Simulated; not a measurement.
# 4 CH3CH2OH in a periodic box: molecular dynamics

The plan is to see how the packed molecules move, order and perhaps react. The start is relaxed first. Runs: 300 steps of 0.5 fs under a Langevin thermostat at 1000 K; 400 steps of 0.5 fs under a Langevin thermostat at 1000 K. The molecules were packed at random to 0.789 g/cm³.

Method: DFT PBE, plane waves, PAW, scalar-relativistic, no spin polarisation.

## (1) The structure to begin with

The cell holds 36 atoms (C8H24O4): a = 7.294 Å, b = 7.294 Å, c = 7.294 Å, α = 90.00°, β = 90.00°, γ = 90.00°.

The coordinates stand in the first input below.

## (2) Relaxing the start

File input.yaml:

```yaml
accuracy: low
crystal:
  lattice:
    - [7.293633, 0.0, 0.0]
    - [0.0, 7.293633, 0.0]
    - [0.0, 0.0, 7.293633]
  atoms:
    - { symbol: C, position: [0.4810122, 0.0213383, 0.897137] }
    - { symbol: C, position: [0.5952731, 0.1514905, 1.0110499] }
    - { symbol: O, position: [0.746188, 0.0489308, 1.0815948] }
    - { symbol: H, position: [0.8204289, 0.1315652, 1.155047] }
    - { symbol: H, position: [0.6432178, 0.2663964, 0.9261149] }
    - { symbol: H, position: [0.5122925, 0.2091013, 1.1229034] }
    - { symbol: H, position: [0.3624291, 0.0921334, 0.8388545] }
    - { symbol: H, position: [0.5633576, -0.0348208, 0.7854617] }
    - { symbol: H, position: [0.4325875, -0.0920479, 0.9820168] }
    - { symbol: C, position: [0.8162683, 0.679527, 0.3456627] }
    - { symbol: C, position: [0.6500101, 0.7717135, 0.4283134] }
    - { symbol: O, position: [0.5069531, 0.6383832, 0.4336143] }
    - { symbol: H, position: [0.3994658, 0.6964859, 0.4865854] }
    - { symbol: H, position: [0.6819904, 0.821963, 0.5667629] }
    - { symbol: H, position: [0.609774, 0.8906272, 0.3449073] }
    - { symbol: H, position: [0.9314077, 0.7751915, 0.3377918] }
    - { symbol: H, position: [0.8566817, 0.5621752, 0.4293364] }
    - { symbol: H, position: [0.7845509, 0.630758, 0.2077441] }
    - { symbol: C, position: [0.261432, 0.2332246, 0.4037288] }
    - { symbol: C, position: [0.1577025, 0.3061826, 0.2397513] }
    - { symbol: O, position: [0.1864362, 0.4996278, 0.2348822] }
    - { symbol: H, position: [0.1202047, 0.5477155, 0.1298282] }
    - { symbol: H, position: [0.2078776, 0.24106, 0.1134283] }
    - { symbol: H, position: [0.0110581, 0.2737953, 0.2524979] }
    - { symbol: H, position: [0.2447675, 0.0846866, 0.4151083] }
    - { symbol: H, position: [0.4071852, 0.2645251, 0.3902291] }
    - { symbol: H, position: [0.2105991, 0.2972216, 0.5291337] }
    - { symbol: C, position: [0.3337106, 0.5250488, 0.8520611] }
    - { symbol: C, position: [0.1560917, 0.6276663, 0.8221868] }
    - { symbol: O, position: [0.0174634, 0.4939817, 0.7878207] }
    - { symbol: H, position: [-0.0972686, 0.5587624, 0.7684458] }
    - { symbol: H, position: [0.1225899, 0.7099594, 0.9439303] }
    - { symbol: H, position: [0.1697801, 0.7222751, 0.705663] }
    - { symbol: H, position: [0.4460634, 0.6204875, 0.8792463] }
    - { symbol: H, position: [0.3201755, 0.4320267, 0.96855] }
    - { symbol: H, position: [0.3673097, 0.4443278, 0.7305654] }
basis:
  ecutwfc: 420.0
kpoints:
  mp_grid: { grid: [1, 1, 1] }
hamiltonian:
  xc: pbe
scf:
  occupations: { method: fermi_dirac, width: 0.02 }
  lower_state_search: "off"
relax:
  f_tol: 0.3
  max_steps: 15
  adjacent_minimum: "off"
output:
  write_density: true
  write_potential: true
  elf: true
  volumetric_format: npy
```

Launch:

```bash
> dft run input.yaml --threads 1 --pin off --max-ram 3072MiB --backend cpu --events-out ev --progress --plain --runs-dir out
```

Output (excerpt; [...] marks lines left out):

```text
Warning: RAYON_NUM_THREADS=1 ignored (pool sized by the plan → 1); use --threads N
[...]
Pseudopotentials: kind: paw
Pseudopotential: C, paw, valence charge 4, recommended cutoff 420 eV (normal), C.paw
Pseudopotential: O, paw, valence charge 6, recommended cutoff 420 eV (normal), O.paw
Pseudopotential: H, paw, valence charge 1, recommended cutoff 420 eV (normal), H.paw
Functional definition: PBE
[...]
Crystal: 36 atoms, lattice volume = 388.000 Å³
Basis set: ecut = 420 eV, 7521 PW (Γ), exchange–correlation on 100×100×100 points (8 copies of the dense FFT grid, shifted against one another)
Bands: 76, of which v1, the nominal top of the filled ones, is band 40 counted from 1 (39 counted from 0)
Symmetry: 1 space group operations
Space group: P1 (ITA 1), of the structure as read, at distance tolerance 7.3e-5 Å
k-points: 1
[...]
SCF iter   1: F=—  HF=-4660.745393 eV  |F-HF|=—  |Δ(HF+E_count)|=         —  Δρ=3.91e-3  dr2=9.03e-2  ethr=1.77e-3  ⟨swp⟩=6.0  Hψ=366  notcnv=0  defer=6
[...]
relax step   1: F+E_penalty+E_count = -4660.73205598 eV  Δ(F+E_penalty+E_count) = +0.000e0 eV  max|allowed force component| = 3.925e-1 eV/Å  Δτ_max = 0.0000 Å  (6 SCF iters, dr2 threshold 1.00e-4 eV, accepted)
[...]
relax step   2: F+E_penalty+E_count = -4660.90925190 eV  Δ(F+E_penalty+E_count) = -1.772e-1 eV  max|allowed force component| = 2.066e-1 eV/Å  Δτ_max = 0.1908 Å  (9 SCF iters, accepted)
NSCF: frozen V_eff on 1 k-points
[...]
```

## (3) The output, continued: start relaxed

Output, continued:

```text
WARN: The input density's exchange-correlation potential varies sharply where the density is thin. Do not read a vacuum level from v_tot or v_xc, or from such a field of the output density. On a cell that repeats whose density bears no net charge and no dipole along the vacuum's axis use v_es (v_loc + v_h of the components); under efield.dipole_correction with no amplitude use v_es + v_field, which holds any external_charges[].barrier, or the levels of the report's work_function block, which leave it out; under a non-zero efield.amplitude the vacuum is tilted and has no level; on a cell that repeats and bears such a dipole with no correction it is tilted too, and efield.dipole_correction with no amplitude gives each side of its ramp a level where efield: is served; in a cell that repeats whose density bears a net charge (total_charge, or a fill off its count) it is curved and has none; of a slab under crystal.periodic whose density bears no net charge use v_es, which has a level on each side, short of where the two are joined; of another it falls or rises all the way out and has none; of a slab beside external_charges read slab_vacuum_level instead, which it has where they leave it neutral. The grid or the basis barely resolves most such structure, and the values can differ between equally converged runs; as a rule a tighter scf.convergence.dr2_threshold does not remove it. Where the density itself ripples (under the LDA too) a higher basis.ecutwfc lessens it. The files hold the spikes' plane waves up to the density's cutoff. Files: v_tot and the like, and their columns of v_z.tsv (output.write_potential); v_xc and the like, and their columns of v_comp_z.tsv (output.write_potential_components); where files of the output density stand in their place, no point of their own thin density is over the threshold below, and this is of outcome.potential() and, of a run that writes arrays (npy), the arrays of these names. Measured: with its Gaussian average of σ = 0.25 Å subtracted twice, the exchange-correlation potential is over 0.1 eV at 1293 of the grid points where the equally averaged density (valence and model cores) is under 1e-3 e/Å³, and 1.64 eV at the most among them, at an averaged density of 3.5e-4 e/Å³. See output.write_potential in the manual, Limitations
SCF converged after 9 iterations
Free energy (F): -4660.909252 eV
Harris-Foulkes:  -4660.909252 eV  (|F-HF|=9.41e-9)
Internal energy: -4660.909252 eV  (E = F + TS)
E sigma→0 (E₀):  -4660.909252 eV
Fermi energy:    0.263103 eV
--- Per-component energies (eV) ---
  E_band       = -689.599209
  E_kinetic    = 1767.189848
  E_local      = -5784.418886  (includes V_loc(G=0)·N_el)
  E_nonlocal   = 449.540022
  E_hartree    = 2111.959573
  E_xc         = -895.001900
  E_vxc        = -1129.766520  (∫ρ·V_xc dr)
  E_paw        = -1442.192500  (= ΣΔE_a)
  E_vpaw       = -216.040888  (= ΣTr[D̂ρ^β])
  E_aug_tail   = -0.022584  (compensation charges beyond the density's cutoff)
  E_ewald      = -867.962826
  E_smearing   = -0.000000  (= −TS)
  E_closure    = -0.000000  (closes the sum)
  Σ components = -4660.909252   (vs F -4660.909252, Δ=0.00e0)
--- Forces (eV/Å), atoms counted from 1 ---
  atom   1  C      0.05014796     0.06754631     0.06055144
  atom   2  C     -0.08081767     0.00185027    -0.06045797
  atom   3  O      0.08735290    -0.06070180     0.00065654
  atom   4  H      0.03180092    -0.00225292    -0.04835142
  atom   5  H      0.05067977     0.03151068    -0.05281725
  atom   6  H      0.00394099     0.03897709     0.03329148
  atom   7  H     -0.01104178     0.01797723    -0.01903082
  atom   8  H      0.00486660    -0.02309741    -0.02882967
  atom   9  H     -0.01513538    -0.01752726     0.03497627
  atom  10  C     -0.10600397     0.07439829     0.10737033
  atom  11  C      0.04705378    -0.06923124    -0.14620494
  atom  12  O     -0.09126095     0.12571636     0.14970425
  atom  13  H      0.08765634    -0.15699927    -0.16978776
  atom  14  H      0.04294915     0.00827723     0.08813732
  atom  15  H     -0.01611627     0.03192515     0.01782677
  atom  16  H      0.03051904     0.02961894     0.00829597
  atom  17  H      0.04704724    -0.00081850    -0.00078039
  atom  18  H     -0.01465208     0.00587461    -0.07069051
  atom  19  C     -0.06511305    -0.05128682    -0.02122247
  atom  20  C      0.20656115     0.08541352    -0.01162791
  atom  21  O     -0.00552821    -0.07550652    -0.07598207
  atom  22  H     -0.02645252    -0.04718904     0.01822962
  atom  23  H     -0.04152161    -0.01133637    -0.01737627
  atom  24  H     -0.15811240    -0.03959625     0.13502761
  atom  25  H     -0.01178439    -0.03951350     0.01055652
  atom  26  H      0.02053544     0.00594635     0.01603197
  atom  27  H     -0.04494448    -0.04415085     0.07197497
  atom  28  C     -0.11875622     0.01623422    -0.02335722
  atom  29  C      0.14403668     0.03887125     0.02960816
  atom  30  O     -0.09896520    -0.00638294     0.08960237
  atom  31  H      0.04032261    -0.02120563    -0.03119628
  atom  32  H      0.00673057     0.02876485    -0.00742528
  atom  33  H     -0.05067664     0.00290105    -0.09947675
  atom  34  H     -0.00782537     0.03004090    -0.03909250
  atom  35  H      0.00058089    -0.00294057     0.07320982
  atom  36  H      0.06194404     0.02794919    -0.02131608
  max |Σ_I F_I| component: 5.66e-5 eV/Å
--- Band table (eV) ---
  k-point 0: bands = ["-21.7735", "-21.5882", "-21.5284", "-21.2960", "-14.8125", "-14.7106", "-14.6204", "-14.4634", "-11.2492", "-11.2041", "-11.0761", "-10.8947", "-9.1271", "-9.0797", "-8.7446", "-8.6563", "-7.8814", "-7.4627", "-7.3564", "-7.1462", "-6.1470", "-6.0019", "-5.9528", "-5.7094", "-5.6165", "-5.4878", "-5.2015", "-5.1459", "-5.0449", "-4.9102", "-4.8553", "-4.5103", "-4.3139", "-4.1031", "-4.0070", "-3.7440", "-2.6186", "-2.4288", "-2.3336", "-1.9956", "2.5218", "3.5371", "3.9455", "4.2913", "4.6548", "4.9449", "5.4506", "5.6008", "5.7349", "5.9079", "6.1147", "6.2887", "6.4281", "6.5721", "6.9007", "7.0744", "7.3067", "7.3430", "7.5596", "7.7112", "7.8999", "8.1462", "8.2852", "8.3071", "8.5210", "8.6936", "9.0808", "9.1726", "9.3129", "9.3958", "9.6713", "9.8770", "10.1293", "10.2281", "10.2910", "10.4916"]
--- Relaxed structure (2 steps of the walk, 2 accepted, 0 SCFs on fresh bases) ---
  F+E_penalty+E_count = -4660.90925190 eV   max|allowed force component| = 2.066e-1 eV/Å
  atoms:
    - { symbol: C, position: [0.4835657370201999, 0.022469923588902884, 0.8961210235957632] }
    - { symbol: C, position: [0.6024278330850413, 0.15263696961102466, 1.0057270887553391] }
    - { symbol: O, position: [0.7539668699870004, 0.04988974236802171, 1.0757614232790524] }
    - { symbol: H, position: [0.8301602280830381, 0.1329662446957269, 1.146663437020889] }
    - { symbol: H, position: [0.650763451227216, 0.266352796192799, 0.918725858643511] }
    - { symbol: H, position: [0.5228849849836387, 0.2130308168712742, 1.1190333111367317] }
    - { symbol: H, position: [0.364990435074856, 0.09369864710492162, 0.8376280323727482] }
    - { symbol: H, position: [0.5632145764851129, -0.03753827082019039, 0.7837492378901855] }
    - { symbol: H, position: [0.4342140914655031, -0.08866365064409644, 0.9843583467009832] }
    - { symbol: C, position: [0.8199388585452773, 0.6819020208891177, 0.347304803491983] }
    - { symbol: C, position: [0.6530079935257481, 0.7706169246010611, 0.4322702362668344] }
    - { symbol: O, position: [0.512371169372971, 0.6344182867069021, 0.43870542766005455] }
    - { symbol: H, position: [0.4001098952313247, 0.6916550988375791, 0.48229124959041125] }
    - { symbol: H, position: [0.685850434023051, 0.8210434177221008, 0.5712105795184249] }
    - { symbol: H, position: [0.6103434529411464, 0.8891032486896445, 0.34892023301552233] }
    - { symbol: H, position: [0.9339326467052627, 0.7791343135443097, 0.3383743793206573] }
    - { symbol: H, position: [0.8643108273821698, 0.5636434830246648, 0.42880331623393875] }
    - { symbol: H, position: [0.7869981722102012, 0.6344641649070407, 0.20849806882365648] }
    - { symbol: C, position: [0.2546935861138476, 0.2255373318775186, 0.4139367418263655] }
    - { symbol: C, position: [0.14612294425985198, 0.29983630385027, 0.2536233517782407] }
    - { symbol: O, position: [0.16885722078470658, 0.493713633174392, 0.2508866037276576] }
    - { symbol: H, position: [0.10125421648538761, 0.540743528352951, 0.14644925553141286] }
    - { symbol: H, position: [0.1931924151529977, 0.23830555302776324, 0.12352878219064008] }
    - { symbol: H, position: [-0.0005277924711681538, 0.2652314004846872, 0.2688043495346526] }
    - { symbol: H, position: [0.24234110212049512, 0.07584436878719127, 0.4216526029121443] }
    - { symbol: H, position: [0.3998414483492091, 0.2620756139066034, 0.399424747164069] }
    - { symbol: H, position: [0.20327011975904313, 0.28549372196683365, 0.5416352315317873] }
    - { symbol: C, position: [0.3378888717019783, 0.5322257099360419, 0.8389371996139199] }
    - { symbol: C, position: [0.15748027657078162, 0.6313920142596144, 0.8112360745218616] }
    - { symbol: O, position: [0.016377412005760997, 0.49664245412851393, 0.7874417479894585] }
    - { symbol: H, position: [-0.09823576286051469, 0.5605261109797859, 0.7656030002966709] }
    - { symbol: H, position: [0.1259754290302733, 0.7206627203135422, 0.9298287027138953] }
    - { symbol: H, position: [0.16498539554789818, 0.7229337546980804, 0.6909645896233448] }
    - { symbol: H, position: [0.44889224824853224, 0.6296042518316475, 0.8644278648244306] }
    - { symbol: H, position: [0.3295030911825819, 0.44125312125032234, 0.9575714093762429] }
    - { symbol: H, position: [0.3721034206695796, 0.450640729283437, 0.7178571915265198] }
```

It took 5.2 s on 1 thread of AMD EPYC 9R14 (Zen 4), shared host; peak memory 0.48 GiB.

Relaxation path:

```csv
step,energy from step 1 (eV/cell),largest force component (eV/Å)
1,0.0000,0.3925
2,-0.1772,0.2066
```

Step 1 is the start.

Largest move: H22, 0.19 Å.

## (4) Run 1

300 steps of 0.5 fs under a Langevin thermostat at 1000 K, from the relaxed start.

File input.yaml:

```yaml
accuracy: low
crystal:
  lattice:
    - [7.293633, 0.0, 0.0]
    - [0.0, 7.293633, 0.0]
    - [0.0, 0.0, 7.293633]
  atoms:
    - { symbol: C, position: [0.48356574, 0.02246992, 0.89612102] }
    - { symbol: C, position: [0.60242783, 0.15263697, 1.00572709] }
    - { symbol: O, position: [0.75396687, 0.04988974, 1.07576142] }
    - { symbol: H, position: [0.83016023, 0.13296624, 1.14666344] }
    - { symbol: H, position: [0.65076345, 0.2663528, 0.91872586] }
    - { symbol: H, position: [0.52288498, 0.21303082, 1.11903331] }
    - { symbol: H, position: [0.36499044, 0.09369865, 0.83762803] }
    - { symbol: H, position: [0.56321458, -0.03753827, 0.78374924] }
    - { symbol: H, position: [0.43421409, -0.08866365, 0.98435835] }
    - { symbol: C, position: [0.81993886, 0.68190202, 0.3473048] }
    - { symbol: C, position: [0.65300799, 0.77061692, 0.43227024] }
    - { symbol: O, position: [0.51237117, 0.63441829, 0.43870543] }
    - { symbol: H, position: [0.4001099, 0.6916551, 0.48229125] }
    - { symbol: H, position: [0.68585043, 0.82104342, 0.57121058] }
    - { symbol: H, position: [0.61034345, 0.88910325, 0.34892023] }
    - { symbol: H, position: [0.93393265, 0.77913431, 0.33837438] }
    - { symbol: H, position: [0.86431083, 0.56364348, 0.42880332] }
    - { symbol: H, position: [0.78699817, 0.63446416, 0.20849807] }
    - { symbol: C, position: [0.25469359, 0.22553733, 0.41393674] }
    - { symbol: C, position: [0.14612294, 0.2998363, 0.25362335] }
    - { symbol: O, position: [0.16885722, 0.49371363, 0.2508866] }
    - { symbol: H, position: [0.10125422, 0.54074353, 0.14644926] }
    - { symbol: H, position: [0.19319242, 0.23830555, 0.12352878] }
    - { symbol: H, position: [-0.00052779, 0.2652314, 0.26880435] }
    - { symbol: H, position: [0.2423411, 0.07584437, 0.4216526] }
    - { symbol: H, position: [0.39984145, 0.26207561, 0.39942475] }
    - { symbol: H, position: [0.20327012, 0.28549372, 0.54163523] }
    - { symbol: C, position: [0.33788887, 0.53222571, 0.8389372] }
    - { symbol: C, position: [0.15748028, 0.63139201, 0.81123607] }
    - { symbol: O, position: [0.01637741, 0.49664245, 0.78744175] }
    - { symbol: H, position: [-0.09823576, 0.56052611, 0.765603] }
    - { symbol: H, position: [0.12597543, 0.72066272, 0.9298287] }
    - { symbol: H, position: [0.1649854, 0.72293375, 0.69096459] }
    - { symbol: H, position: [0.44889225, 0.62960425, 0.86442786] }
    - { symbol: H, position: [0.32950309, 0.44125312, 0.95757141] }
    - { symbol: H, position: [0.37210342, 0.45064073, 0.71785719] }
basis:
  ecutwfc: 420.0
kpoints:
  mp_grid: { grid: [1, 1, 1] }
hamiltonian:
  xc: pbe
scf:
  occupations: { method: fermi_dirac, width: 0.02 }
  lower_state_search: "off"
md:
  timestep: 0.5
  n_steps: 300
  ensemble: nvt_langevin
  temperature: 1000.0
  initial_velocities: maxwell_boltzmann
  seed: 654227
  friction: 0.02
```

Launch:

```bash
> dft run input.yaml --threads 1 --pin off --max-ram 3072MiB --backend cpu --events-out ev --progress --plain --runs-dir out
```

Output (excerpt; [...] marks lines left out):

```text
Warning: md: disabling space-group detection — thermal motion breaks the input geometry's symmetry, so no spatial operation reduces the k-mesh or symmetrises the density; time reversal is kept, so that k and −k are solved as one point where they differ and the mesh holds both, and exact [...]
Warning: RAYON_NUM_THREADS=1 ignored (pool sized by the plan → 1); use --threads N
[...]
[... 3 set-up lines as earlier in the session ...]
[...]
Bands: 76, of which v1, the nominal top of the filled ones, is band 40 counted from 1 (39 counted from 0)
[... 1 set-up line as earlier in the session ...]
k-points: 1
[...]
SCF iter   1: F=—  HF=-4660.919615 eV  |F-HF|=—  |Δ(HF+E_count)|=         —  Δρ=3.86e-3  dr2=8.35e-2  ethr=1.77e-3  ⟨swp⟩=6.0  Hψ=365  notcnv=0  defer=8
[...]
md step     0: t =     0.00 fs  T =   972.2 K  F+E_penalty+E_count = -4660.90925190 eV  E_kin = 4.524100 eV  (9 SCF iters)
[...]
md step     6: t =     3.00 fs  T =   614.4 K  F+E_penalty+E_count = -4659.09315241 eV  E_kin = 2.859050 eV  (6 SCF iters)
md step     7: t =     3.50 fs  T =   582.7 K  F+E_penalty+E_count = -4659.03682148 eV  E_kin = 2.711365 eV  (7 SCF iters)
```

## (5) More of the same log: dynamics from the start

The log, continued (excerpt; [...] marks lines left out):

```text
md step     8: t =     4.00 fs  T =   566.5 K  F+E_penalty+E_count = -4658.99994010 eV  E_kin = 2.635949 eV  (6 SCF iters)
[...]
md step    24: t =    12.00 fs  T =   819.7 K  F+E_penalty+E_count = -4659.26454581 eV  E_kin = 3.814223 eV  (6 SCF iters)
[...]
md step    40: t =    20.00 fs  T =   623.8 K  F+E_penalty+E_count = -4658.23685483 eV  E_kin = 2.902815 eV  (8 SCF iters)
[...]
  atom   3  O      2.09845935    -1.17208349     0.93975176
  atom   4  H     -2.32257817    -0.58515208    -0.22183859
  atom   5  H      0.01293742    -0.00370770    -0.54401855
  atom   6  H     -0.34171825     0.58341975    -0.01809229
  atom   7  H      0.45395929    -1.57328273     0.39362519
  atom   8  H      0.21558133     0.58381747    -0.60938654
[...]
--- MD trajectory: 300 steps, t = 0.0 → 150.0 fs ---
  final state: T = 824.5 K   F+E_penalty+E_count = -4657.81708869 eV   E_kin = 3.836840 eV
```

Run time: 5.7 min. Hardware: 1 thread of AMD EPYC 9R14 (Zen 4), shared host; peak memory 0.49 GiB.

[end of part 1 of 3]
